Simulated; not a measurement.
# SiH3 (silyl radical) at U-r2SCAN/6-31G(d) (spherical functions)

What is the electronic atomisation energy of SiH3 (silyl radical) at U-r2SCAN/6-31G* (spherical functions)? 

The calculation is run with an electronic-structure code.

61 further runs of the same task are left out: 61 set aside as unsound or not needed.

### Step 1. The structure to begin with

The species is SiH3 (4 atoms), meant as a doublet with charge 0. SMILES: `[SiH3]`. The shape is that of a GFN2-xTB optimisation.

Bond lengths: Si1–H2 1.449 Å, Si1–H3 1.449 Å, Si1–H4 1.448 Å. Angles: H2–Si1–H3 115.4°, H2–Si1–H4 115.4°, H3–Si1–H4 115.3°.

### Step 2. A single-point energy at U-r2SCAN/6-31G(d) (spherical functions)

in.yaml

```yaml
crystal:
  periodic: [false, false, false]
  atoms:
    - symbol: Si
      position_ang: [0.206560, -0.018900, -0.115090]
    - symbol: H
      position_ang: [0.587110, 0.661780, 1.105640]
    - symbol: H
      position_ang: [-0.194960, -1.401590, 0.043390]
    - symbol: H
      position_ang: [-0.598710, 0.758710, -1.033940]
basis:
  gaussian: {orbitals: 6-31G_st_-spherical.json}
magnetization: {spin_polarized: true, initial_magnetization: 1}
hamiltonian: {xc: {name: r2SCAN}}
accuracy: high
```

The basis set 6-31G* is read from a file made from the Basis Set Exchange's data (not shown).

Launch:

```
$ dft run in.yaml --threads 1 --pin off --max-ram 2610MiB --events-out events.jsonl --progress --plain --runs-dir runs
```

Log:

```text
Warning: RAYON_NUM_THREADS=1 ignored (pool sized by the plan → 1); use --threads N
Functional definition: r2SCAN
  name "r2SCAN"
  parameter k0 = 0.174
  parameter k1 = 0.065
  parameter a1 = 4.9479
  exchange = r2scan_x(k0 = k0, k1 = k1, a1 = a1)
  correlation = r2scan_c
451 factors; integrals over basis functions are off by at most 3.5e-9 eV
mean field evaluation 1: about -7922.9504 eV, gradient 5.5e0 eV
mean field evaluation 2: about -7923.2269 eV, gradient 1.9e0 eV
mean field evaluation 4: about -7923.2584 eV, gradient 1.1e-1 eV
mean field evaluation 8: about -7923.2524 eV, gradient 1.2e-3 eV
mean field evaluation 16: about -7923.2524 eV, gradient 4.3e-7 eV
mean field -7923.25244153 eV, -291.1741566527 hartree, gradient 6.6e-8 eV, S^2 0.755559; 0 other end points of the search recorded, 0 dependent functions left out
reference -7923.25244361 eV, -291.1741567293 hartree; 9, 8 occupied and 15, 16 virtual orbitals, 451 factors
Total energy: -7923.25244361 eV, -291.1741567293 hartree
```

It took 2.6 s on 1 thread of Arm Neoverse V2, shared host; peak memory 0.17 GiB.

### Step 3. The H atom

in.yaml

```yaml
crystal:
  periodic: [false, false, false]
  atoms:
    - {symbol: H, position_ang: [0.000000, 0.000000, 0.000000]}
basis:
  gaussian:
    orbitals: "6-31G*"
magnetization:
  spin_polarized: true
  initial_magnetization: 1
hamiltonian:
  xc: {name: r2SCAN}
accuracy: high
```

Run the same way, it converges to -0.49823 Eh (log not shown).

### Step 4. The Si atom

job.yaml

```yaml
crystal:
  periodic: [false, false, false]
  atoms:
    - {symbol: Si, position_ang: [0.000000, 0.000000, 0.000000]}
basis:
  gaussian: {orbitals: 6-31G_st_-spherical.json}
magnetization: {spin_polarized: true, initial_magnetization: 2}
hamiltonian: {xc: {name: r2SCAN}}
accuracy: high
```

The basis set 6-31G* is read from a file made from the Basis Set Exchange's data (not shown).

Run the same way, it converges to -289.32008 Eh (log not shown).

### Step 5. Results

Level: U-r2SCAN/6-31G* (spherical functions).

| quantity | value |
| --- | --- |
| molecule: total energy | -291.17416 Eh |
| molecule: ⟨S²⟩ | 0.756 |
| H atom: total energy | -0.49823 Eh |
| H atom: ⟨S²⟩ | 0.750 |
| Si atom: total energy | -289.32008 Eh |
| Si atom: ⟨S²⟩ | 2.004 |
| electronic atomisation energy | 9.780 eV |

Taking the molecule apart into free atoms costs 9.78 eV (226 kcal/mol), before zero-point energy and without spin-orbit coupling.
